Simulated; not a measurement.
# LuRu2Si2 (ThCr2Si2 type): from the first guess to the electronic structure

Task: find the zero-pressure cell of LuRu2Si2 (ThCr2Si2 type) and describe its electrons.

Program: an electronic-structure code. Level of theory: DFT r²SCAN, scalar-relativistic, plane waves, PAW (the target; the first runs use scalar-relativistic PBE). These are calculated values, not measurements.

## (1) The system as given

The structure is tetragonal, space group I4/mmm (No. 139). The conventional cell has a = 3.957 Å, b = 3.957 Å, c = 10.362 Å, α = 90.00°, β = 90.00°, γ = 90.00°. Lu (site symmetry 4/mmm) has 8 Si at 3.09 Å and 8 Ru at 3.26 Å as nearest neighbours. Ru (site symmetry -4m2) has 4 Si at 2.36 Å as nearest neighbours. Si (site symmetry 4mm) is surrounded by 4 Ru at 2.36 Å and 1 Si at 2.61 Å and 4 Lu at 3.09 Å.

As a file:

```cif
data_structure
_symmetry_space_group_name_H-M 'P 1'
_symmetry_Int_Tables_number 1
_cell_length_a 5.8879
_cell_length_b 5.8879
_cell_length_c 5.8879
_cell_angle_alpha 140.734
_cell_angle_beta 140.734
_cell_angle_gamma 56.740
_cell_volume 81.10
loop_
_atom_site_label
_atom_site_type_symbol
_atom_site_fract_x
_atom_site_fract_y
_atom_site_fract_z
_atom_site_occupancy
Lu1 Lu 0.00000 0.00000 0.00000 1
Ru1 Ru 0.75000 0.25000 0.50000 1
Ru2 Ru 0.25000 0.75000 0.50000 1
Si1 Si 0.37400 0.37400 0.00000 1
Si2 Si 0.62600 0.62600 0.00000 1
```

## (2) Relaxing cell and atoms (PBE, 8×8×8 mesh)

input.yaml

```yaml
crystal:
  lattice:
    - [-1.9782941878, 1.9782941878, 5.1807803236]
    - [1.9782941878, -1.9782941878, 5.1807803236]
    - [1.9782941878, 1.9782941878, -5.1807803236]
  atoms:
    - { symbol: Lu, position: [0.0, 0.0, 0.0] }
    - { symbol: Ru, position: [0.75, 0.25, 0.5] }
    - { symbol: Ru, position: [0.25, 0.75, 0.5] }
    - { symbol: Si, position: [0.374, 0.374, 0.0] }
    - { symbol: Si, position: [0.626, 0.626, 0.0] }
basis:
  ecutwfc: 420
  ecutrho_ratio: 4
kpoints:
  mp_grid: { grid: [8, 8, 8] }
hamiltonian:
  xc: pbe
scf:
  occupations: { method: gaussian, width: 0.05 }
output:
  forces: true
  stress: true
  eigenvalues: true
relax:
  f_tol: 0.03
  max_steps: 60
  cell: { stress_tol: 0.3 }
```

Run with:

```sh
> dft run input.yaml --threads 4 --pin off --max-ram 8192MiB --backend cpu --events-out ev --progress --plain --runs-dir out
```

Standard output:

```text
Warning: RAYON_NUM_THREADS=4 ignored (pool sized by the plan → 4); use --threads N
basis.fft_grid_basis auto: the FFT boxes are laid along the combinations [[1, 0, 1], [0, 1, 1], [0, 0, 1]] of the cell's own vectors, 3.957, 3.957 and 5.888 Å long. The dense box has 27×27×40 points. Along the cell's own vectors, as sized, it would have 40×40×40, 2.19 times as many. Of the 16 symmetry operations that the crystal satisfies within crystal.symmetry.tolerance (time reversal apart; of a slab, those that keep its plane) the dense box along the cell's own vectors carries 16, and the one as laid loses 12 of those. basis.fft_grid_basis: typed keeps the cell's own vectors: state it where this run's energies or levels are differenced outside the engine with another run's, or held beside a run that keeps those vectors.
Engine: dft, aarch64-unknown-linux-gnu
Pseudopotentials: kind: paw
Pseudopotential: Lu, paw, valence charge 25, recommended cutoff 420 eV (normal), Lu.paw
Pseudopotential: Ru, paw, valence charge 16, recommended cutoff 420 eV (normal), Ru.paw
Pseudopotential: Si, paw, valence charge 4, recommended cutoff 420 eV (normal), Si.paw
Functional definition: PBE
  parameter kappa = 0.804
  parameter beta = 0.06672455060314922
  exchange = pbe_x(kappa = kappa, mu = beta*pi^2/3)
  correlation = pbe_c(beta = beta)
Crystal: 5 atoms, lattice volume = 81.103 Å³
Basis set: ecut = 420 eV, 1597 PW (Γ), FFT grids on a1+a3, a2+a3, a3, exchange–correlation on 54×54×80 points (8 copies of the dense FFT grid, shifted against one another)
Bands: 39, of which v1, the nominal top of the filled ones, is band 33 counted from 1 (32 counted from 0)
Symmetry: 16 space group operations
Space group: I4/mmm (ITA 139), of the structure as read, at distance tolerance 4.3e-5 Å
k-points: 59 of 512
Non-local potential: Lu, projectors of the file, l = 0: 3, l = 1: 2, l = 2: 2, l = 3: 3
Non-local potential: Ru, projectors of the file, l = 0: 3, l = 1: 2, l = 2: 2, l = 3: 1
Non-local potential: Si, projectors of the file, l = 0: 2, l = 1: 2, l = 2: 2
PAW form: soft (Blöchl's): semilocal exchange-correlation on the pseudo side does not see the compensation charge
PAW one-centre angular grid: Lu, 590 points (default); XC on 64 Gauss nodes
PAW one-centre angular grid: Ru, 590 points (default); XC on 64 Gauss nodes
PAW one-centre angular grid: Si, 110 points (default); XC on 64 Gauss nodes
Initial density: superposition of atomic densities (neutral atoms: chi_scale 0, normalization atom), corrected by the library's trained network
Initial wavefunctions: pseudopotential atomic-orbital guess
Functional: x = pbe(κ = 0.804, μ = 0.2195149727645171), c = pbe(β = 0.06672455060314922)
SCF iter   1: F=—  HF=-27765.287462 eV  |F-HF|=—  |Δ(HF+E_count)|=         —  Δρ=2.96e-3  dr2=6.11e-3  ethr=1.77e-3  ⟨swp⟩=7.3  Hψ=10621  notcnv=0  defer=1
preconditioner: auto → Kerker (q_TF=auto, 2.629 Å⁻¹)  [metal: Δε(μ)=0.014 eV  Ē_g=9.656 eV  σ=0.050 eV  W_gap=0.16  n_scr=32 (ndim 8)  ℏωp=28.3 eV  f_vac=0.000  D(μ)=3.07/eV (n_scr^D=32)]
SCF iter   2: F=—  HF=-27765.281666 eV  |F-HF|=—  |Δ(HF+E_count)|=   5.80e-3  Δρ=1.63e-3  dr2=2.10e-3  ethr=9.40e-6  ⟨swp⟩=3.1  Hψ=5990  notcnv=0  defer=30
SCF iter   3: F=—  HF=-27765.281418 eV  |F-HF|=—  |Δ(HF+E_count)|=   2.48e-4  Δρ=3.16e-4  dr2=7.90e-5  ethr=3.23e-6  ⟨swp⟩=2.1  Hψ=3302  notcnv=0  defer=30
SCF iter   4: F=—  HF=-27765.281386 eV  |F-HF|=—  |Δ(HF+E_count)|=   3.17e-5  Δρ=1.82e-4  dr2=1.76e-5  ethr=1.22e-7  ⟨swp⟩=2.1  Hψ=3925  notcnv=0  defer=30
SCF iter   5: F=—  HF=-27765.281390 eV  |F-HF|=—  |Δ(HF+E_count)|=   3.40e-6  Δρ=9.00e-5  dr2=3.81e-6  ethr=2.70e-8  ⟨swp⟩=2.8  Hψ=4299  notcnv=0  defer=30
SCF iter   6: F=—  HF=-27765.281383 eV  |F-HF|=—  |Δ(HF+E_count)|=   6.89e-6  Δρ=3.28e-5  dr2=6.37e-7  ethr=5.86e-9  ⟨swp⟩=3.0  Hψ=4737  notcnv=0  defer=30
SCF iter   7: F=-27765.281383 eV  HF=-27765.281383 eV  |F-HF|=2.71e-8  |Δ(HF+E_count)|=   4.62e-8  Δρ=1.00e-5  dr2=5.22e-8  ethr=1.54e-10  ⟨swp⟩=10.7  Hψ=16780  notcnv=0
SCF 1 converged in 7 iterations: F = -27765.281383 eV  dr2 = 5.22e-8
relax step   1: F+E_penalty+E_count = -27765.28138256 eV  Δ(F+E_penalty+E_count) = +0.000e0 eV  max|allowed force component| = 5.522e-1 eV/Å  Δτ_max = 0.0000 Å  P = +3.190 GPa  Ω = 81.103 Å³  (7 SCF iters, dr2 threshold 1.00e-7 eV, accepted)
Crystal: 5 atoms, lattice volume = 82.100 Å³
Basis set: ecut = 420 eV, 1637 PW (Γ), FFT grids on a1+a3, a2+a3, a3, exchange–correlation on 54×54×80 points (8 copies of the dense FFT grid, shifted against one another)
Initial density: handed on by an earlier stage of this run
Initial wavefunctions: those handed on with the density
iter 1 solved again at ethr=2.35e-4 eV; its pass at ethr=3.10e-3 eV (dr2=1.53e-1 eV) is discarded
SCF iter   1: F=—  HF=-27765.636250 eV  |F-HF|=—  |Δ(HF+E_count)|=         —  Δρ=1.04e-2  dr2=1.53e-1  ethr=2.35e-4  ⟨swp⟩=2.7  Hψ=19661  notcnv=0
preconditioner: auto → Kerker (q_TF=auto, 2.624 Å⁻¹)  [metal: Δε(μ)=0.040 eV  Ē_g=9.596 eV  σ=0.050 eV  W_gap=0.43  n_scr=32 (ndim 8)  ℏωp=28.1 eV  f_vac=0.000  D(μ)=1.90/eV (n_scr^D=10)]
SCF iter   2: F=—  HF=-27765.620545 eV  |F-HF|=—  |Δ(HF+E_count)|=   1.57e-2  Δρ=5.41e-3  dr2=5.04e-2  ethr=2.35e-4  ⟨swp⟩=2.7  Hψ=3115  notcnv=0
SCF iter   3: F=—  HF=-27765.615733 eV  |F-HF|=—  |Δ(HF+E_count)|=   4.81e-3  Δρ=2.11e-3  dr2=3.25e-3  ethr=7.76e-5  ⟨swp⟩=3.1  Hψ=4415  notcnv=0
SCF iter   4: F=—  HF=-27765.616560 eV  |F-HF|=—  |Δ(HF+E_count)|=   8.27e-4  Δρ=1.54e-3  dr2=1.92e-3  ethr=5.00e-6  ⟨swp⟩=3.5  Hψ=6553  notcnv=0
SCF iter   5: F=—  HF=-27765.614937 eV  |F-HF|=—  |Δ(HF+E_count)|=   1.62e-3  Δρ=1.16e-3  dr2=1.82e-3  ethr=2.96e-6  ⟨swp⟩=3.6  Hψ=5545  notcnv=0  defer=8
SCF iter   6: F=—  HF=-27765.614679 eV  |F-HF|=—  |Δ(HF+E_count)|=   2.58e-4  Δρ=1.78e-4  dr2=2.86e-5  ethr=2.80e-6  ⟨swp⟩=2.6  Hψ=3753  notcnv=0  defer=8
SCF iter   7: F=—  HF=-27765.614657 eV  |F-HF|=—  |Δ(HF+E_count)|=   2.15e-5  Δρ=1.19e-4  dr2=1.35e-5  ethr=4.39e-8  ⟨swp⟩=3.2  Hψ=5973  notcnv=0  defer=8
SCF iter   8: F=—  HF=-27765.614655 eV  |F-HF|=—  |Δ(HF+E_count)|=   2.29e-6  Δρ=2.57e-5  dr2=6.81e-7  ethr=2.07e-8  ⟨swp⟩=2.7  Hψ=4351  notcnv=0  defer=8
SCF iter   9: F=-27765.614655 eV  HF=-27765.614655 eV  |F-HF|=1.17e-8  |Δ(HF+E_count)|=   9.99e-8  Δρ=4.53e-6  dr2=1.32e-8  ethr=7.69e-10  ⟨swp⟩=12.9  Hψ=16538  notcnv=0
SCF 2 converged in 9 iterations: F = -27765.614655 eV  dr2 = 1.32e-8
relax step   2: F+E_penalty+E_count = -27765.61465466 eV  Δ(F+E_penalty+E_count) = -3.333e-1 eV  max|allowed force component| = 2.164e-1 eV/Å  Δτ_max = 0.0008 Å  P = -0.664 GPa  Ω = 82.100 Å³  energy of the carried Pulay correction = -3.593e-4 eV  (9 SCF iters, dr2 threshold 5.00e-7 eV, accepted)
Crystal: 5 atoms, lattice volume = 81.602 Å³
Basis set: ecut = 420 eV, 1571 PW (Γ), FFT grids on a1+a3, a2+a3, a3, exchange–correlation on 54×54×80 points (8 copies of the dense FFT grid, shifted against one another)
iter 1 solved again at ethr=5.60e-5 eV; its pass at ethr=3.10e-3 eV (dr2=3.64e-2 eV) is discarded
SCF iter   1: F=—  HF=-27765.687380 eV  |F-HF|=—  |Δ(HF+E_count)|=         —  Δρ=6.46e-3  dr2=3.73e-2  ethr=5.60e-5  ⟨swp⟩=3.3  Hψ=21099  notcnv=0
preconditioner: auto → Resta (q_TF=auto, 2.627 Å⁻¹)  ε∞=9.6  [insulator: Δε(μ)=0.053 eV  Ē_g=9.615 eV  σ=0.050 eV  W_gap=0.51  n_scr=30 (ndim 8)  ℏωp=28.2 eV  f_vac=0.000  D(μ)=1.68/eV (n_scr^D=10)  ε∞_Penn≈9.6]
SCF iter   2: F=—  HF=-27765.682781 eV  |F-HF|=—  |Δ(HF+E_count)|=   4.60e-3  Δρ=3.48e-3  dr2=1.16e-2  ethr=5.60e-5  ⟨swp⟩=2.0  Hψ=2944  notcnv=0
preconditioner: auto → Kerker (q_TF=auto, 2.627 Å⁻¹)  [metal: Δε(μ)=0.051 eV  Ē_g=9.616 eV  σ=0.050 eV  W_gap=0.50  n_scr=30 (ndim 8)  ℏωp=28.2 eV  f_vac=0.000  D(μ)=1.76/eV (n_scr^D=10)]
SCF iter   3: F=—  HF=-27765.681577 eV  |F-HF|=—  |Δ(HF+E_count)|=   1.20e-3  Δρ=1.02e-3  dr2=9.24e-4  ethr=1.79e-5  ⟨swp⟩=2.6  Hψ=4258  notcnv=0
SCF iter   4: F=—  HF=-27765.681482 eV  |F-HF|=—  |Δ(HF+E_count)|=   9.41e-5  Δρ=5.58e-4  dr2=3.86e-4  ethr=1.42e-6  ⟨swp⟩=3.7  Hψ=6321  notcnv=0
SCF iter   5: F=—  HF=-27765.681413 eV  |F-HF|=—  |Δ(HF+E_count)|=   6.98e-5  Δρ=4.29e-4  dr2=2.60e-4  ethr=5.94e-7  ⟨swp⟩=3.1  Hψ=4082  notcnv=0
SCF iter   6: F=—  HF=-27765.681377 eV  |F-HF|=—  |Δ(HF+E_count)|=   3.59e-5  Δρ=2.33e-4  dr2=7.39e-5  ethr=4.00e-7  ⟨swp⟩=2.4  Hψ=3837  notcnv=0
SCF iter   7: F=—  HF=-27765.681370 eV  |F-HF|=—  |Δ(HF+E_count)|=   6.82e-6  Δρ=4.81e-5  dr2=1.66e-6  ethr=1.14e-7  ⟨swp⟩=3.2  Hψ=4558  notcnv=0
SCF iter   8: F=—  HF=-27765.681370 eV  |F-HF|=—  |Δ(HF+E_count)|=   6.96e-8  Δρ=4.13e-5  dr2=1.63e-6  ethr=7.69e-10  ⟨swp⟩=12.5  Hψ=17947  notcnv=0
SCF iter   9: F=-27765.681370 eV  HF=-27765.681370 eV  |F-HF|=8.45e-8  |Δ(HF+E_count)|=   2.52e-7  Δρ=8.60e-6  dr2=8.78e-8  ethr=7.69e-10  ⟨swp⟩=5.9  Hψ=13590  notcnv=0
SCF 3 converged in 9 iterations: F = -27765.681370 eV  dr2 = 8.78e-8
relax step   3: F+E_penalty+E_count = -27765.68136952 eV  Δ(F+E_penalty+E_count) = -6.671e-2 eV  max|allowed force component| = 2.828e-1 eV/Å  Δτ_max = 0.0297 Å  P = -0.007 GPa  Ω = 81.602 Å³  energy of the carried Pulay correction = -1.803e-4 eV  (9 SCF iters, dr2 threshold 5.00e-7 eV, accepted)
[... 12 lines left out ...]
relax step   4: F+E_penalty+E_count = -27765.69295004 eV  Δ(F+E_penalty+E_count) = -1.158e-2 eV  max|allowed force component| = 5.459e-2 eV/Å  Δτ_max = 0.0077 Å  P = -0.557 GPa  Ω = 82.104 Å³  energy of the carried Pulay correction = -3.609e-4 eV  (7 SCF iters, dr2 threshold 5.00e-7 eV, accepted)
[... 12 lines left out ...]
relax step   5: F+E_penalty+E_count = -27765.69346299 eV  Δ(F+E_penalty+E_count) = -5.130e-4 eV  max|allowed force component| = 2.296e-2 eV/Å  Δτ_max = 0.0028 Å  P = +0.384 GPa  Ω = 81.683 Å³  energy of the carried Pulay correction = -2.096e-4 eV  (7 SCF iters, dr2 threshold 5.00e-7 eV, accepted)
[... 10 lines left out ...]
relax step   6: F+E_penalty+E_count = -27765.69361791 eV  Δ(F+E_penalty+E_count) = -1.549e-4 eV  max|allowed force component| = 6.296e-4 eV/Å  Δτ_max = 0.0002 Å  P = -0.005 GPa  Ω = 81.861 Å³  energy of the carried Pulay correction = -2.738e-4 eV  (6 SCF iters, dr2 threshold 4.38e-7 eV, accepted)
Basis set: ecut = 420 eV, 1587 PW (Γ), FFT grids on a1+a3, a2+a3, a3, exchange–correlation on 60×60×80 points (8 copies of the dense FFT grid, shifted against one another)
Initial wavefunctions: pseudopotential atomic-orbital guess (no wavefunctions were taken with the density)
iter 1 solved again at ethr=3.94e-7 eV; its pass at ethr=3.10e-3 eV (dr2=2.56e-4 eV) is discarded
SCF iter   1: F=—  HF=-27765.694877 eV  |F-HF|=—  |Δ(HF+E_count)|=         —  Δρ=3.23e-4  dr2=5.25e-6  ethr=3.94e-7  ⟨swp⟩=4.2  Hψ=19136  notcnv=0
preconditioner: auto → Kerker (q_TF=auto, 2.625 Å⁻¹)  [metal: Δε(μ)=0.040 eV  Ē_g=9.631 eV  σ=0.050 eV  W_gap=0.43  n_scr=30 (ndim 8)  ℏωp=28.1 eV  f_vac=0.000  D(μ)=1.95/eV (n_scr^D=10)]
SCF iter   2: F=—  HF=-27765.694983 eV  |F-HF|=—  |Δ(HF+E_count)|=   1.06e-4  Δρ=1.63e-4  dr2=1.26e-6  ethr=8.07e-9  ⟨swp⟩=2.1  Hψ=4170  notcnv=0
SCF iter   3: F=—  HF=-27765.695014 eV  |F-HF|=—  |Δ(HF+E_count)|=   3.09e-5  Δρ=5.94e-5  dr2=2.46e-7  ethr=1.94e-9  ⟨swp⟩=2.4  Hψ=4499  notcnv=0
SCF iter   4: F=—  HF=-27765.695018 eV  |F-HF|=—  |Δ(HF+E_count)|=   4.14e-6  Δρ=1.10e-5  dr2=2.24e-8  ethr=3.78e-10  ⟨swp⟩=3.1  Hψ=4818  notcnv=0
SCF iter   5: F=—  HF=-27765.695018 eV  |F-HF|=—  |Δ(HF+E_count)|=   6.63e-8  Δρ=1.48e-6  dr2=2.18e-9  ethr=3.45e-11  ⟨swp⟩=2.4  Hψ=4178  notcnv=0
SCF iter   6: F=-27765.695018 eV  HF=-27765.695018 eV  |F-HF|=1.60e-10  |Δ(HF+E_count)|=  6.84e-10  Δρ=3.87e-7  dr2=2.24e-10  ethr=2.77e-12  ⟨swp⟩=6.7  Hψ=11992  notcnv=0
SCF 7 converged in 6 iterations: F = -27765.695018 eV  dr2 = 2.24e-10
relax step   7: F+E_penalty+E_count = -27765.69501801 eV  Δ(F+E_penalty+E_count) = -1.400e-3 eV  max|allowed force component| = 3.659e-4 eV/Å  Δτ_max = 0.0000 Å  P = +0.018 GPa  Ω = 81.861 Å³  stress off target by 3.53e-2 GPa  SCF on the basis re-selected at this cell (its energy is not comparable with the rows above)  (6 SCF iters)
basis re-selected at this cell: Δ(F+E_penalty+E_count) = -1.400e-3 eV, ΔP = +0.023 GPa vs the last step (what re-selecting the basis moved, of the pressure what is left beyond the Pulay correction that the steps carried, after the strain that the cell walked since its last selection, with what the two solves' SCF thresholds leave and, on support functions, any second-order correction that the steps lacked; it is no measure of the basis error at this ecutwfc). The dense FFT grid was sized anew with the basis: this SCF ran on 30×30×40 points, the steps before it on 27×27×40, so part of this shift can come from that change (see relax.cell in the input reference). This SCF's stress stands 3.53e-2 GPa from its target on what of the cell is left free (relax.cell.stress_tol is 3.00e-1 GPa) and its largest allowed force component is 3.66e-4 eV/Å (relax.f_tol is 3.00e-2 eV/Å): within both
SCF converged after 6 iterations
Free energy (F): -27765.695018 eV
Harris-Foulkes:  -27765.695018 eV  (|F-HF|=1.60e-10)
Internal energy: -27765.692582 eV  (E = F + TS)
E sigma→0 (E₀):  -27765.693800 eV
Entropy (-TS):   -0.002436 eV (-0.487 meV/atom)
Fermi energy:    15.954095 eV
--- Per-component energies (eV) ---
  E_band       = -189.050034
  E_kinetic    = 1538.282413
  E_local      = -10445.771434  (includes V_loc(G=0)·N_el)
  E_nonlocal   = 1314.385850
  E_hartree    = 4168.132207
  E_xc         = -714.297746
  E_vxc        = -836.398873  (∫ρ·V_xc dr)
  E_paw        = -15321.661902  (= ΣΔE_a)
  E_vpaw       = -95.812761  (= ΣTr[D̂ρ^β])
  E_aug_tail   = -0.000263  (compensation charges beyond the density's cutoff)
  E_ewald      = -8304.761707
  E_smearing   = -0.002436  (= −TS)
  E_closure    = -0.000000  (closes the sum)
  Σ components = -27765.695018   (vs F -27765.695018, Δ=0.00e0)
--- Forces (eV/Å), atoms counted from 1 ---
  atom   1  Lu    -0.00000000    -0.00000000     0.00000000
  atom   2  Ru     0.00000000     0.00000000     0.00000000
  atom   3  Ru     0.00000000     0.00000000    -0.00000000
  atom   4  Si     0.00000000     0.00000000     0.00036587
  atom   5  Si    -0.00000000    -0.00000000    -0.00036587
  max |Σ_I F_I| component: 2.60e-18 eV/Å
--- Stress (GPa, compression-positive) ---
        0.035310       0.000000       0.000000
        0.000000       0.035310       0.000000
        0.000000      -0.000000      -0.016655
  P = ⅓ Tr σ = 0.0180 GPa (0.180 kbar)
--- Band table (eV; the first three rows and the last of 59) ---
  k-point 0: bands = ["-56.1052", "-56.0656", "-40.1296", "-26.3011", "-26.3011", "-26.0842", "-26.0812", "-26.0812", "-26.0308", "-10.8302", "-10.8302", "-10.7189", "5.4086", "8.6362", "10.3110", "11.0484", "11.0484", "11.1045", "11.1218", "11.1218", "11.1258", "11.1723", "12.0043", "12.0043", "12.1741", "13.8897", "14.3310", "14.3310", "15.2363", "15.2838", "15.6731", "15.6731", "15.7914", "16.1186", "17.4226", "19.1984", "19.1984", "19.2964", "19.8998"]
  k-point 1: bands = ["-56.1023", "-56.0685", "-40.1294", "-26.3059", "-26.2661", "-26.1187", "-26.0800", "-26.0779", "-26.0346", "-10.8365", "-10.8350", "-10.7184", "5.6705", "8.7536", "10.5471", "11.0247", "11.0627", "11.1061", "11.1202", "11.1259", "11.1271", "11.1712", "11.5648", "12.1373", "12.4496", "13.3317", "13.7927", "14.9559", "14.9668", "15.3049", "15.4312", "15.4777", "15.5574", "16.0115", "17.6783", "17.8266", "19.6883", "19.7218", "20.5897"]
  k-point 2: bands = ["-56.0952", "-56.0754", "-40.1290", "-26.3176", "-26.2084", "-26.1807", "-26.0699", "-26.0699", "-26.0437", "-10.8506", "-10.8466", "-10.7172", "6.3165", "9.0229", "10.5007", "11.0805", "11.0846", "11.1108", "11.1115", "11.1188", "11.1354", "11.1699", "11.6342", "12.4418", "12.4883", "12.8476", "12.9540", "14.6573", "14.9007", "14.9288", "15.2029", "15.2516", "15.3968", "15.8240", "17.4549", "17.9255", "19.7857", "20.6470", "21.0212"]
  k-point 58: bands = ["-56.1052", "-56.0656", "-40.1298", "-26.3013", "-26.3013", "-26.0835", "-26.0811", "-26.0811", "-26.0303", "-10.8287", "-10.8287", "-10.7288", "6.5809", "7.0962", "10.2853", "11.0648", "11.0648", "11.0959", "11.1095", "11.1233", "11.1417", "11.1417", "12.0404", "12.0404", "12.2998", "13.3931", "13.6074", "13.7166", "13.7166", "15.8865", "16.2832", "16.2832", "17.0671", "17.4221", "18.6421", "18.7171", "19.3947", "20.3357", "20.3357"]
--- Relaxed structure (6 steps of the walk, 6 accepted, 1 SCFs on fresh bases) ---
  F+E_penalty+E_count = -27765.69501801 eV   max|allowed force component| = 3.659e-4 eV/Å   (the final SCF, on the basis selected at the relaxed cell)
  cell:  # Å, volume = 81.8612 Å³
    - [-2.077892448544396, 2.077892448544396, 4.73993264742355]
    - [2.077892448544396, -2.077892448544396, 4.73993264742355]
    - [2.077892448544396, 2.077892448544396, -4.73993264742355]
  atoms:
    - { symbol: Lu, position: [-3.034471743460398e-20, -3.0344717434604273e-20, -2.9551977962666068e-34] }
    - { symbol: Ru, position: [0.75, 0.24999999999999997, 0.4999999999999999] }
    - { symbol: Ru, position: [0.24999999999999997, 0.75, 0.4999999999999999] }
    - { symbol: Si, position: [0.37021610697442475, 0.37021610697442475, 2.034128148911962e-34] }
    - { symbol: Si, position: [0.6297838930255752, 0.6297838930255752, 2.5000128855544136e-34] }
```

Run time: 29 s. Hardware: 4 threads of Arm Neoverse V1, shared host; peak memory 0.53 GiB.

Step by step:

```csv
step,energy from step 1 (meV/atom),largest force component (eV/Å),pressure (GPa),volume (Å³/atom)
1,0.0,0.552,3.19,16.221
2,-66.7,0.216,-0.66,16.420
3,-80.0,0.283,-0.01,16.320
4,-82.3,0.055,-0.56,16.421
5,-82.4,0.023,0.38,16.337
6,-82.4,0.001,-0.01,16.372
7,-82.7,0.000,0.02,16.372
```

Step 1 is the start. Step 7 repeats the geometry before it on a plane-wave basis chosen anew for the final cell, which shifts the energy by -0.3 meV/atom. The run keeps the 16 symmetry operations that it found, so it can't reach a distortion that breaks them.

In short: volume 16.372 Å³/atom, pressure 0.02 GPa, a metal on this mesh.

[end of part 1 of 3]
